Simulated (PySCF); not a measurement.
# C2H7BO: NMR shifts at several levels of theory

Aim: compute the NMR shifts of C2H7BO (`CBOC`) at several levels, and see how far they spread and what each costs.

Computed with PySCF 2.14.0, with density-fitted response routines of our own, on a single molecule in the gas phase. Atoms are numbered from 0 throughout.

### Step 1. The starting structure

11 atoms, charge 0, multiplicity 1; geometry from: GFN2-xTB. The atoms were then displaced at random by about 0.01 Å, so the start is not that level's minimum.

Bonds of the start (Å): C0–B1 1.56, B1–O2 1.32, O2–C3 1.46, C0–H4 1.08, C0–H5 1.12, C0–H6 1.09, B1–H7 1.19, C3–H8 1.10, C3–H9 1.08, C3–H10 1.07.

### Step 2. Geometry optimisation at PBE0-D3(BJ)/def2-SVP

What the job is given:

```
{"job": {"xc": "PBE0", "basis": "def2-SVP", "d3": "d3bj", "grid": 1, "shake": 0.01, "kind": "geom"}, "charge": 0, "multiplicity": 1}
C     -1.884780    -0.084550    -0.041300
B     -0.352800    -0.173440    -0.314510
O      0.453450     0.214520     0.649880
C      1.907750     0.184010     0.585650
H     -2.378930    -1.044480    -0.116000
H     -2.392520     0.565050    -0.800260
H     -2.119820     0.358720     0.930540
H      0.086050    -0.579170    -1.346880
H      2.248210    -0.471770     1.395420
H      2.256090     1.187860     0.770050
H      2.215410    -0.182580    -0.373460
```

The run is started by

```sh
$ OMP_NUM_THREADS=1 python probes_run.py task.json out
```

One launch serves the whole session: the jobs run in the order shown.

Standard output:

```text
step   0  E = -180.18618882  max force = 0.044696
step   1  E = -180.19024525  max force = 0.008966
step   2  E = -180.19069926  max force = 0.008397
step   3  E = -180.19096943  max force = 0.003455
step   4  E = -180.19113487  max force = 0.001355
step   5  E = -180.19114479  max force = 0.000346
optimisation converged
```

Run time: 24 s. Hardware: 1 thread of Arm Neoverse N1, shared host; peak memory 0.37 GiB.

Relaxation path:

| step | energy from step 0 (eV) | largest force component (eV/Å) |
| --- | --- | --- |
| 0 | 0.0000 | 2.2984 |
| 1 | -0.1104 | 0.4611 |
| 2 | -0.1227 | 0.4318 |
| 3 | -0.1301 | 0.1777 |
| 4 | -0.1346 | 0.0697 |
| 5 | -0.1349 | 0.0178 |

Distances of close pairs at the start and the end, largest changes first:

| bond | before (Å) | after (Å) | change (Å) |
| --- | --- | --- | --- |
| O2–C3 | 1.456 | 1.403 | -0.053 |
| B1–O2 | 1.316 | 1.347 | +0.032 |
| C3–H10 | 1.072 | 1.103 | +0.031 |
| B1–H7 | 1.193 | 1.221 | +0.028 |
| C3–H9 | 1.078 | 1.102 | +0.023 |
| C0–H4 | 1.082 | 1.103 | +0.021 |
| C0–H5 | 1.121 | 1.104 | -0.017 |
| C0–B1 | 1.559 | 1.565 | +0.006 |

The final coordinates are the input of the step that follows.

| at the end point | value |
| --- | --- |
| point group (found at 0.08 Å tolerance) | C1 |
| rotational constants (GHz, main isotopes) | 36.105, 3.846, 3.634 |
| dipole moment (D) | 1.11 |

### Step 3. Shielding tensors: PBE0/pcSseg-2

What the job is given:

```
{"job": {"kind": "nmr", "xc": "PBE0", "basis": "pcSseg-2", "pop": false}, "charge": 0, "multiplicity": 1}
C     -1.884579    -0.343066     0.200239
B     -0.384019    -0.215085    -0.224104
O      0.516232     0.268587     0.653801
C      1.873910     0.446299     0.347467
H     -2.222713    -1.388674     0.102480
H     -2.518962     0.238001    -0.491266
H     -2.074014    -0.001077     1.227973
H      0.005282    -0.539148    -1.334568
H      2.489109    -0.073247     1.098152
H      2.123110     1.518641     0.384315
H      2.121153     0.056401    -0.654044
```

Level: GIAO PBE0/pcSseg-2 NMR shielding, non-relativistic, gas phase.

Standard output:

```text
coarse grid: 8688 points
cycle   1  E = -180.3139422378  dE =  2.113e-01  |g| = 6.112e-01  |ddm| = 1.981e+00
cycle   2  E = -180.2147065840  dE =  9.924e-02  |g| = 9.509e-01  |ddm| = 9.514e-01
cycle   3  E = -180.3858910960  dE = -1.712e-01  |g| = 1.145e-01  |ddm| = 6.394e-01
cycle   4  E = -180.3883699470  dE = -2.479e-03  |g| = 3.311e-02  |ddm| = 7.039e-02
cycle   5  E = -180.3886314967  dE = -2.615e-04  |g| = 4.687e-03  |ddm| = 2.081e-02
cycle   6  E = -180.3886360529  dE = -4.556e-06  |g| = 1.429e-03  |ddm| = 3.711e-03
final grid: 82440 points
cycle   7  E = -180.3889001656  dE = -7.587e-05  |g| = 8.455e-03  |ddm| = 3.081e-02
cycle   8  E = -180.3888859358  dE =  1.423e-05  |g| = 1.237e-02  |ddm| = 8.914e-03
cycle   9  E = -180.3889140520  dE = -2.812e-05  |g| = 1.375e-03  |ddm| = 5.544e-03
cycle  10  E = -180.3889144500  dE = -3.980e-07  |g| = 1.435e-04  |ddm| = 8.741e-04
cycle  11  E = -180.3889144542  dE = -4.146e-09  |g| = 3.747e-05  |ddm| = 1.072e-04
cycle  12  E = -180.3889144545  dE = -3.683e-10  |g| = 6.648e-06  |ddm| = 3.456e-05
converged SCF energy = -180.3889144545

GIAO shielding tensors (ppm)
atom      isotropic    diamagn.    paramagn.     s11        s22        s33       span
  0 C      176.939     245.073     -68.135    157.698    179.731    193.386     35.688
  1 B       47.664     196.527    -148.862      6.057     51.396     85.540     79.483
  2 O      145.505     393.681    -248.176    -59.671    157.400    338.788    398.459
  3 C      120.410     239.250    -118.840     82.749     97.039    181.443     98.695
  4 H       30.822      29.150       1.673     27.841     28.347     36.278      8.437
  5 H       30.849      29.298       1.551     27.870     28.382     36.294      8.424
  6 H       30.796      30.046       0.750     27.228     29.312     35.848      8.621
  7 H       25.881      31.361      -5.480     24.823     25.287     27.533      2.710
  8 H       27.301      28.231      -0.930     24.073     25.445     32.384      8.311
  9 H       27.318      28.433      -1.115     24.098     25.380     32.476      8.378
 10 H       27.337      29.303      -1.966     25.013     25.929     31.069      6.055
```

Run time: 35 s. Hardware: 1 thread of Arm Neoverse N1, shared host; peak memory 0.88 GiB.

The references, computed at this level on geometries of the same kind, shield at (ppm): ¹H TMS 31.25, ¹³C TMS 184.1, ¹⁷O H2O 328.2, ¹¹B BF3·OEt2 99.1. Their shielding less the atom's gives the shift. The references are single molecules in the gas phase, so shifts against H2O, NH3, PH3, H3PO4 or CFCl3 are not on the usual liquid scales and can be off by tens of ppm. Atoms listed in one row are averaged.

| atoms | environment | σ (ppm) | δ (ppm) |
| --- | --- | --- | --- |
| C3 | methyl carbon bonded to O | 120.4 | 63.7 |
| C0 | methyl carbon bonded to B | 176.9 | 7.2 |
| H7 | hydrogen on a boron bonded to C, O | 25.88 | 5.36 |
| H8, H9, H10 | hydrogen on a methyl carbon bonded to O | 27.32 | 3.93 |
| H4, H5, H6 | hydrogen on a methyl carbon bonded to B | 30.82 | 0.42 |
| B1 | boron bonded to C, O, H | 47.7 | 51.4 |
| O2 | oxygen bonded to C, B | 145.5 | 182.6 |

### Step 4. NMR shieldings: mPW1PW91/pcSseg-2

The job, as its differences from that of step 3:

```diff
@@ -1,2 +1,2 @@
-{"job": {"kind": "nmr", "xc": "PBE0", "basis": "pcSseg-2", "pop": false}, "charge": 0, "multiplicity": 1}
+{"job": {"kind": "nmr", "xc": "mPW1PW91", "basis": "pcSseg-2", "pop": false}, "charge": 0, "multiplicity": 1}
 C     -1.884579    -0.343066     0.200239
```

Method: GIAO mPW1PW91/pcSseg-2 NMR shielding, non-relativistic, gas phase.

Standard output:

```text
coarse grid: 8688 points
cycle   1  E = -180.4862654878  dE =  2.120e-01  |g| = 6.279e-01  |ddm| = 1.973e+00
cycle   2  E = -180.3804443129  dE =  1.058e-01  |g| = 9.791e-01  |ddm| = 9.818e-01
cycle   3  E = -180.5612505061  dE = -1.808e-01  |g| = 1.167e-01  |ddm| = 6.685e-01
cycle   4  E = -180.5638300546  dE = -2.580e-03  |g| = 3.402e-02  |ddm| = 7.245e-02
cycle   5  E = -180.5641070723  dE = -2.770e-04  |g| = 4.724e-03  |ddm| = 2.141e-02
cycle   6  E = -180.5641117175  dE = -4.645e-06  |g| = 1.432e-03  |ddm| = 3.709e-03
final grid: 82440 points
cycle   7  E = -180.5646021540  dE = -7.596e-05  |g| = 6.130e-03  |ddm| = 3.119e-02
cycle   8  E = -180.5645955858  dE =  6.568e-06  |g| = 8.657e-03  |ddm| = 6.590e-03
cycle   9  E = -180.5646096813  dE = -1.410e-05  |g| = 1.062e-03  |ddm| = 3.955e-03
cycle  10  E = -180.5646099034  dE = -2.221e-07  |g| = 1.950e-04  |ddm| = 7.022e-04
cycle  11  E = -180.5646099113  dE = -7.994e-09  |g| = 3.032e-05  |ddm| = 1.305e-04
cycle  12  E = -180.5646099116  dE = -2.339e-10  |g| = 6.049e-06  |ddm| = 2.720e-05
converged SCF energy = -180.5646099116

GIAO shielding tensors (ppm)
atom      isotropic    diamagn.    paramagn.     s11        s22        s33       span
  0 C      176.299     245.136     -68.837    157.331    179.072    192.495     35.164
  1 B       47.832     196.648    -148.815      6.423     51.621     85.453     79.029
  2 O      146.435     393.645    -247.210    -57.567    158.148    338.723    396.290
  3 C      119.799     239.540    -119.741     82.378     96.558    180.462     98.085
  4 H       30.873      29.124       1.749     27.907     28.417     36.294      8.387
  5 H       30.899      29.275       1.624     27.936     28.451     36.310      8.375
  6 H       30.843      30.042       0.801     27.284     29.381     35.864      8.580
  7 H       25.968      31.443      -5.475     24.944     25.356     27.605      2.661
  8 H       27.366      28.220      -0.854     24.150     25.517     32.432      8.282
  9 H       27.383      28.422      -1.040     24.174     25.451     32.522      8.348
 10 H       27.400      29.315      -1.914     25.063     25.995     31.144      6.081
```

Wall time 35 s (1 thread of Arm Neoverse N1, shared host); peak memory 0.88 GiB.

In short: δ C3 63.7, C0 7.2, B1 51.3, O2 180.7, H7 5.32, H8 3.91 ppm (means over like atoms).

### Step 5. NMR shieldings: WP04/pcSseg-2

The job, as its differences from that of step 4:

```diff
@@ -1,2 +1,2 @@
-{"job": {"kind": "nmr", "xc": "mPW1PW91", "basis": "pcSseg-2", "pop": false}, "charge": 0, "multiplicity": 1}
+{"job": {"kind": "nmr", "xc": "WP04", "basis": "pcSseg-2", "pop": false}, "charge": 0, "multiplicity": 1}
 C     -1.884579    -0.343066     0.200239
```

Level: GIAO WP04/pcSseg-2 NMR shielding, non-relativistic, gas phase.

Standard output:

```text
coarse grid: 8688 points
cycle   1  E = -184.8423782503  dE =  1.875e-01  |g| = 9.751e-01  |ddm| = 1.901e+00
cycle   2  E = -184.3916002341  dE =  4.508e-01  |g| = 1.762e+00  |ddm| = 1.697e+00
cycle   3  E = -185.0075288334  dE = -6.159e-01  |g| = 2.605e-01  |ddm| = 1.358e+00
cycle   4  E = -185.0205056792  dE = -1.298e-02  |g| = 8.227e-02  |ddm| = 1.664e-01
cycle   5  E = -185.0221319126  dE = -1.626e-03  |g| = 1.191e-02  |ddm| = 5.246e-02
cycle   6  E = -185.0221642446  dE = -3.233e-05  |g| = 3.453e-03  |ddm| = 1.072e-02
cycle   7  E = -185.0221672353  dE = -2.991e-06  |g| = 7.682e-04  |ddm| = 3.006e-03
final grid: 82440 points
cycle   8  E = -185.0269224328  dE = -1.441e-04  |g| = 8.768e-03  |ddm| = 4.281e-02
cycle   9  E = -185.0269113017  dE =  1.113e-05  |g| = 1.147e-02  |ddm| = 1.034e-02
cycle  10  E = -185.0269393887  dE = -2.809e-05  |g| = 1.622e-03  |ddm| = 5.779e-03
cycle  11  E = -185.0269398077  dE = -4.190e-07  |g| = 5.812e-04  |ddm| = 1.078e-03
cycle  12  E = -185.0269398693  dE = -6.164e-08  |g| = 8.282e-05  |ddm| = 2.976e-04
cycle  13  E = -185.0269398711  dE = -1.789e-09  |g| = 8.287e-06  |ddm| = 7.726e-05
cycle  14  E = -185.0269398712  dE = -1.927e-11  |g| = 2.025e-06  |ddm| = 8.322e-06
converged SCF energy = -185.0269398712

GIAO shielding tensors (ppm)
atom      isotropic    diamagn.    paramagn.     s11        s22        s33       span
  0 C      165.724     243.103     -77.379    149.626    167.886    179.661     30.035
  1 B       43.232     195.525    -152.293      3.024     47.291     79.382     76.358
  2 O      151.835     393.779    -241.945    -31.088    163.860    322.733    353.820
  3 C      107.609     239.033    -131.423     71.413     84.440    166.974     95.561
  4 H       31.201      29.321       1.879     28.449     28.944     36.209      7.759
  5 H       31.224      29.473       1.750     28.478     28.973     36.221      7.743
  6 H       31.178      30.232       0.946     27.827     29.911     35.796      7.969
  7 H       26.948      32.252      -5.304     26.180     26.254     28.410      2.231
  8 H       27.851      28.552      -0.702     24.818     26.058     32.675      7.857
  9 H       27.865      28.778      -0.913     24.842     25.996     32.756      7.914
 10 H       27.881      29.788      -1.907     25.578     26.486     31.580      6.002
```

It took 38 s on 1 thread of Arm Neoverse N1, shared host; peak memory 0.87 GiB.

In short: δ C3 64.5, C0 6.4, B1 51.0, O2 162.2, H7 4.66, H8 3.75 ppm (means over like atoms).

### Step 6. Nuclear shieldings: B97-2/pcSseg-2

The job, as its differences from that of step 5:

```diff
@@ -1,2 +1,2 @@
-{"job": {"kind": "nmr", "xc": "WP04", "basis": "pcSseg-2", "pop": false}, "charge": 0, "multiplicity": 1}
+{"job": {"kind": "nmr", "xc": "B97-2", "basis": "pcSseg-2", "pop": false}, "charge": 0, "multiplicity": 1}
 C     -1.884579    -0.343066     0.200239
```

Level: GIAO B97-2/pcSseg-2 NMR shielding, non-relativistic, gas phase.

Standard output:

```text
coarse grid: 8688 points
cycle   1  E = -180.4625719202  dE =  1.969e-01  |g| = 6.426e-01  |ddm| = 1.982e+00
cycle   2  E = -180.3349736020  dE =  1.276e-01  |g| = 1.036e+00  |ddm| = 1.046e+00
cycle   3  E = -180.5412580466  dE = -2.063e-01  |g| = 1.246e-01  |ddm| = 7.316e-01
cycle   4  E = -180.5442749294  dE = -3.017e-03  |g| = 3.648e-02  |ddm| = 7.938e-02
cycle   5  E = -180.5445958095  dE = -3.209e-04  |g| = 5.096e-03  |ddm| = 2.302e-02
cycle   6  E = -180.5446013015  dE = -5.492e-06  |g| = 1.586e-03  |ddm| = 4.039e-03
final grid: 82440 points
cycle   7  E = -180.5456305817  dE = -9.493e-05  |g| = 4.552e-03  |ddm| = 3.414e-02
cycle   8  E = -180.5456249693  dE =  5.612e-06  |g| = 7.235e-03  |ddm| = 5.394e-03
cycle   9  E = -180.5456345317  dE = -9.562e-06  |g| = 5.630e-04  |ddm| = 3.338e-03
cycle  10  E = -180.5456345844  dE = -5.271e-08  |g| = 2.862e-04  |ddm| = 5.671e-04
cycle  11  E = -180.5456346039  dE = -1.953e-08  |g| = 3.356e-05  |ddm| = 1.852e-04
cycle  12  E = -180.5456346042  dE = -2.843e-10  |g| = 6.798e-06  |ddm| = 2.996e-05
converged SCF energy = -180.5456346042

GIAO shielding tensors (ppm)
atom      isotropic    diamagn.    paramagn.     s11        s22        s33       span
  0 C      176.606     245.390     -68.784    158.664    178.941    192.213     33.549
  1 B       50.664     197.038    -146.375     11.013     55.010     85.968     74.955
  2 O      151.622     394.281    -242.659    -44.899    163.256    336.508    381.407
  3 C      120.159     239.803    -119.645     83.265     97.151    180.060     96.795
  4 H       30.940      29.176       1.764     28.014     28.494     36.311      8.297
  5 H       30.966      29.339       1.626     28.043     28.528     36.326      8.284
  6 H       30.925      30.164       0.760     27.397     29.466     35.911      8.514
  7 H       26.108      31.651      -5.543     25.159     25.488     27.677      2.518
  8 H       27.435      28.251      -0.816     24.224     25.579     32.502      8.278
  9 H       27.451      28.482      -1.031     24.247     25.513     32.593      8.347
 10 H       27.474      29.472      -1.997     25.158     26.041     31.224      6.067
```

It took 36 s on 1 thread of Arm Neoverse N1, shared host; peak memory 0.88 GiB.

This run: δ C3 63.3, C0 6.9, B1 49.5, O2 174.6, H7 5.25, H8 3.91 ppm (means over like atoms).

### Step 7. Nuclear shieldings: BHandHLYP/pcSseg-2

The job, as its differences from that of step 6:

```diff
@@ -1,2 +1,2 @@
-{"job": {"kind": "nmr", "xc": "B97-2", "basis": "pcSseg-2", "pop": false}, "charge": 0, "multiplicity": 1}
+{"job": {"kind": "nmr", "xc": "BHandHLYP", "basis": "pcSseg-2", "pop": false}, "charge": 0, "multiplicity": 1}
 C     -1.884579    -0.343066     0.200239
```

With the program's defaults for keys left out, this is: GIAO BHandHLYP/pcSseg-2 NMR shielding, non-relativistic, gas phase.

Standard output:

```text
coarse grid: 8688 points
cycle   1  E = -180.4408779039  dE =  2.822e-01  |g| = 5.709e-01  |ddm| = 1.948e+00
cycle   2  E = -180.4255467321  dE =  1.533e-02  |g| = 6.679e-01  |ddm| = 6.467e-01
cycle   3  E = -180.5040889684  dE = -7.854e-02  |g| = 6.249e-02  |ddm| = 3.659e-01
cycle   4  E = -180.5047128983  dE = -6.239e-04  |g| = 2.745e-02  |ddm| = 4.043e-02
cycle   5  E = -180.5048955828  dE = -1.827e-04  |g| = 2.867e-03  |ddm| = 1.858e-02
cycle   6  E = -180.5048975631  dE = -1.980e-06  |g| = 5.031e-04  |ddm| = 2.318e-03
final grid: 82440 points
cycle   7  E = -180.5078730069  dE = -3.462e-05  |g| = 2.498e-03  |ddm| = 2.004e-02
cycle   8  E = -180.5078735867  dE = -5.797e-07  |g| = 1.827e-03  |ddm| = 2.521e-03
cycle   9  E = -180.5078743662  dE = -7.796e-07  |g| = 1.270e-04  |ddm| = 1.065e-03
cycle  10  E = -180.5078743705  dE = -4.299e-09  |g| = 2.514e-05  |ddm| = 1.195e-04
cycle  11  E = -180.5078743707  dE = -1.146e-10  |g| = 1.340e-05  |ddm| = 2.140e-05
converged SCF energy = -180.5078743707

GIAO shielding tensors (ppm)
atom      isotropic    diamagn.    paramagn.     s11        s22        s33       span
  0 C      177.248     242.545     -65.297    159.541    179.111    193.090     33.549
  1 B       51.587     194.482    -142.895     10.550     56.228     87.982     77.432
  2 O      162.700     394.330    -231.630    -32.088    175.506    344.683    376.771
  3 C      122.680     235.957    -113.277     86.729    100.232    181.079     94.351
  4 H       31.045      29.355       1.690     28.011     28.582     36.542      8.531
  5 H       31.071      29.487       1.584     28.041     28.616     36.555      8.514
  6 H       30.990      30.145       0.846     27.319     29.557     36.095      8.776
  7 H       26.354      31.226      -4.872     25.478     25.550     28.033      2.556
  8 H       27.574      28.353      -0.778     24.259     25.743     32.721      8.462
  9 H       27.594      28.520      -0.925     24.279     25.694     32.811      8.532
 10 H       27.614      29.227      -1.613     25.099     26.292     31.451      6.351
```

Run time: 35 s. Hardware: 1 thread of Arm Neoverse N1, shared host; peak memory 0.88 GiB.

Key values: δ C3 61.6, C0 7.0, B1 52.0, O2 163.9, H7 5.10, H8 3.85 ppm (means over like atoms).

### Step 8. NMR shieldings: CAM-B3LYP/pcSseg-2

The job, as its differences from that of step 7:

```diff
@@ -1,2 +1,2 @@
-{"job": {"kind": "nmr", "xc": "BHandHLYP", "basis": "pcSseg-2", "pop": false}, "charge": 0, "multiplicity": 1}
+{"job": {"kind": "nmr", "xc": "CAM-B3LYP", "basis": "pcSseg-2", "pop": false}, "charge": 0, "multiplicity": 1}
 C     -1.884579    -0.343066     0.200239
```

Method: GIAO CAM-B3LYP/pcSseg-2 NMR shielding, non-relativistic, gas phase.

Standard output:

```text
coarse grid: 8688 points
cycle   1  E = -180.4444426159  dE =  2.873e-01  |g| = 6.321e-01  |ddm| = 1.956e+00
cycle   2  E = -180.3962952184  dE =  4.815e-02  |g| = 8.454e-01  |ddm| = 7.516e-01
cycle   3  E = -180.5190012657  dE = -1.227e-01  |g| = 7.162e-02  |ddm| = 4.488e-01
cycle   4  E = -180.5198840817  dE = -8.828e-04  |g| = 2.960e-02  |ddm| = 4.597e-02
cycle   5  E = -180.5200907560  dE = -2.067e-04  |g| = 3.664e-03  |ddm| = 2.022e-02
cycle   6  E = -180.5200939784  dE = -3.222e-06  |g| = 7.373e-04  |ddm| = 3.308e-03
final grid: 82440 points
cycle   7  E = -180.5241680238  dE = -5.945e-05  |g| = 3.424e-03  |ddm| = 2.249e-02
cycle   8  E = -180.5241687852  dE = -7.614e-07  |g| = 2.791e-03  |ddm| = 3.384e-03
cycle   9  E = -180.5241705412  dE = -1.756e-06  |g| = 2.299e-04  |ddm| = 1.531e-03
cycle  10  E = -180.5241705443  dE = -3.146e-09  |g| = 2.150e-04  |ddm| = 1.889e-04
cycle  11  E = -180.5241705519  dE = -7.542e-09  |g| = 9.213e-06  |ddm| = 9.480e-05
cycle  12  E = -180.5241705519  dE = -2.728e-11  |g| = 3.727e-06  |ddm| = 1.467e-05
converged SCF energy = -180.5241705519

GIAO shielding tensors (ppm)
atom      isotropic    diamagn.    paramagn.     s11        s22        s33       span
  0 C      175.531     241.656     -66.125    156.421    177.636    192.534     36.113
  1 B       45.059     193.850    -148.791      1.655     48.980     84.542     82.887
  2 O      149.081     393.007    -243.926    -53.642    160.210    340.674    394.316
  3 C      118.904     235.594    -116.689     80.638     95.188    180.887    100.248
  4 H       30.911      29.362       1.550     27.951     28.498     36.284      8.333
  5 H       30.937      29.461       1.476     27.980     28.533     36.299      8.319
  6 H       30.875      30.008       0.867     27.312     29.450     35.863      8.551
  7 H       26.047      30.938      -4.891     24.958     25.405     27.779      2.821
  8 H       27.341      28.398      -1.057     24.109     25.513     32.401      8.292
  9 H       27.361      28.518      -1.157     24.133     25.452     32.499      8.365
 10 H       27.371      29.062      -1.692     25.014     26.009     31.089      6.074
```

Wall time 48 s (1 thread of Arm Neoverse N1, shared host); peak memory 1.1 GiB.

This run: δ C3 63.6, C0 7.0, B1 52.8, O2 180.7, H7 5.29, H8 3.98 ppm (means over like atoms).

(Continued in part 2 of 2.)
